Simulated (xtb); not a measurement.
**GeNH3F (SMILES [NH2][GeH][F]): GFN2-xTB (ALPB ch2cl2, surface grid normal)**

We compute a structure relaxation of GeNH3F. 

The results are computed with xtb 6.7.1.

2 further runs of the same task are left out: 2 set aside as unsound or not needed.

### 1 The structure to begin with

GeNH3F has 6 atoms, charge 0, and is taken as a doublet. SMILES: `[NH2][GeH][F]`. The shape was relaxed beforehand at GFN2-xTB. This is one conformer, not always the lowest. The run starts from this shape.

Bond lengths: N1–Ge2 1.850 Å, Ge2–F3 1.806 Å, N1–H4 1.009 Å, N1–H5 1.011 Å, Ge2–H6 1.616 Å. Angles: N1–Ge2–F3 95.5°, N1–Ge2–H6 99.3°, F3–Ge2–H6 95.8°, Ge2–N1–H4 120.4°, Ge2–N1–H5 116.1°, H4–N1–H5 109.1°.

### 2 A structure relaxation at GFN2-xTB (ALPB ch2cl2, surface grid normal)

input.inp

```
$gbsa
   gbsagrid=normal
$end
```

coord

```
$coord
     -0.984131571183      0.689693343705     -1.177582834561  n
      0.088269107281     -0.507599334336      1.927104907371  ge
      2.138735336068     -2.920930773573      0.653297218544  f
     -2.520686780377      1.813286702885     -1.299224505203  h
     -1.030033018750     -0.586382016471     -2.599091517288  h
      2.307828029699      1.511950975052      2.495496731136  h
$end
```

Command:

```console
$ xtb coord --opt --uhf 1 -I input.inp --alpb ch2cl2 -P 1 > xtb.out 2> xtb.err
```

Log:

```text
* xtb version 6.7.1
[...]
      * Solvation model:               ALPB
        Solvent                        ch2cl2
[...]
        Solvent mass                       8.4930E+01 g/mol
[...]
          :  # basis functions                  21          :
[...]
          :  # electrons                        19          :
[...]
          :  Hamiltonian                  GFN2-xTB          :
[...]
          :  net charge                          0          :
          :  unpaired electrons                  1          :
[...]
   *** convergence criteria satisfied after 13 iterations ***
[...]
   *** GEOMETRY OPTIMIZATION CONVERGED AFTER 5 ITERATIONS ***
[...]
   *** convergence criteria satisfied after 3 iterations ***
[...]
         ::                     SUMMARY                     ::
         :::::::::::::::::::::::::::::::::::::::::::::::::::::
         :: total energy             -11.137686282377 Eh    ::
         :: total w/o Gsasa/hb       -11.134561987866 Eh    ::
         :: gradient norm              0.000355819876 Eh/a0 ::
         :: HOMO-LUMO gap              5.521381959133 eV    ::
         ::.................................................::
         :: SCC energy               -11.183961100777 Eh    ::
         :: -> isotropic ES            0.022086409076 Eh    ::
         :: -> anisotropic ES          0.000723221234 Eh    ::
         :: -> anisotropic XC          0.002340514036 Eh    ::
         :: -> dispersion             -0.002160387801 Eh    ::
         :: -> Gsolv                  -0.009135547708 Eh    ::
         ::    -> Gelec               -0.006011253196 Eh    ::
         ::    -> Gsasa               -0.007272991872 Eh    ::
         ::    -> Ghb                  0.000000000000 Eh    ::
         ::    -> Gshift               0.004148697361 Eh    ::
[...]
        10        1.0000           -0.3666401              -9.9768 (HOMO)
        11                         -0.1637330              -4.4554 (LUMO)
[...]
     #   Z          covCN         q      C6AA      α(0)
     1   7 n        2.551    -0.354    29.144     8.018
     2  32 ge       2.426     0.311   221.055    29.497
     3   9 f        0.707    -0.370    13.166     4.285
     4   1 h        0.860     0.190     1.161     1.688
     5   1 h        0.860     0.196     1.124     1.661
     6   1 h        0.888     0.028     2.629     2.538
[...]
     #   Z sym  total        # sym  WBO       # sym  WBO       # sym  WBO
 ---------------------------------------------------------------------------
     1   7 n    3.268 --     2 ge   1.210     4 h    0.942     5 h    0.934
                             6 h    0.140
     2  32 ge   2.996 --     1 n    1.210     3 f    0.999     6 h    0.744
     3   9 f    1.090 --     2 ge   0.999
     4   1 h    0.964 --     1 n    0.942
     5   1 h    0.961 --     1 n    0.934
     6   1 h    0.928 --     2 ge   0.744     1 n    0.140
 ---------------------------------------------------------------------------
[...]
molecular dipole:
                 x           y           z       tot (Debye)
 q only:       -1.065       0.967       0.087
   full:       -1.385       0.917       0.068       4.226
molecular quadrupole (traceless):
[...]
          | TOTAL ENERGY              -11.137686282377 Eh   |
          | GRADIENT NORM               0.000355819876 Eh/α |
          | HOMO-LUMO GAP               5.521381959133 eV   |
           -------------------------------------------------
[...]
```

Standard error:

```text
normal termination of xtb
```

Run time: 0.051 s. Hardware: 1 thread of Intel Xeon at 2.70GHz, shared host.

Step by step:

| step | energy from the first frame kept (eV) |
| --- | --- |
| 0 | 0.0000 |
| 1 | -0.0028 |
| 2 | -0.0055 |
| 3 | -0.0060 |
| 4 | -0.0061 |

After the run. Bond lengths: N1–Ge2 1.848 Å, Ge2–F3 1.842 Å, N1–H4 1.011 Å, N1–H5 1.012 Å, Ge2–H6 1.616 Å. Angles: N1–Ge2–F3 95.3°, N1–Ge2–H6 99.6°, F3–Ge2–H6 94.7°, Ge2–N1–H4 119.4°, Ge2–N1–H5 116.9°, H4–N1–H5 108.7°.

### 3 Summary of results

Level: GFN2-xTB (ALPB ch2cl2, surface grid normal).

| quantity | value |
| --- | --- |
| total energy at the end | -11.13769 Eh |
| dipole moment | 4.23 D |
| HOMO energy (partly filled) | -9.98 eV |
| LUMO energy | -4.46 eV |
| dispersion energy | -5.67 kJ/mol |
| solvent term in the energy | -24.0 kJ/mol |
| mean polarisability (D4 model) | 47.7 bohr³ |

What this shows: At the final geometry: Bond lengths: N1–Ge2 1.848 Å, Ge2–F3 1.842 Å, N1–H4 1.011 Å, N1–H5 1.012 Å, Ge2–H6 1.616 Å. Angles: N1–Ge2–F3 95.3°, N1–Ge2–H6 99.6°, F3–Ge2–H6 94.7°, Ge2–N1–H4 119.4°, Ge2–N1–H5 116.9°, H4–N1–H5 108.7°. The optimisation took 5 steps and changed the energy by -0.006 eV. Mulliken charges run from -0.37 on F3 to +0.31 on Ge2.
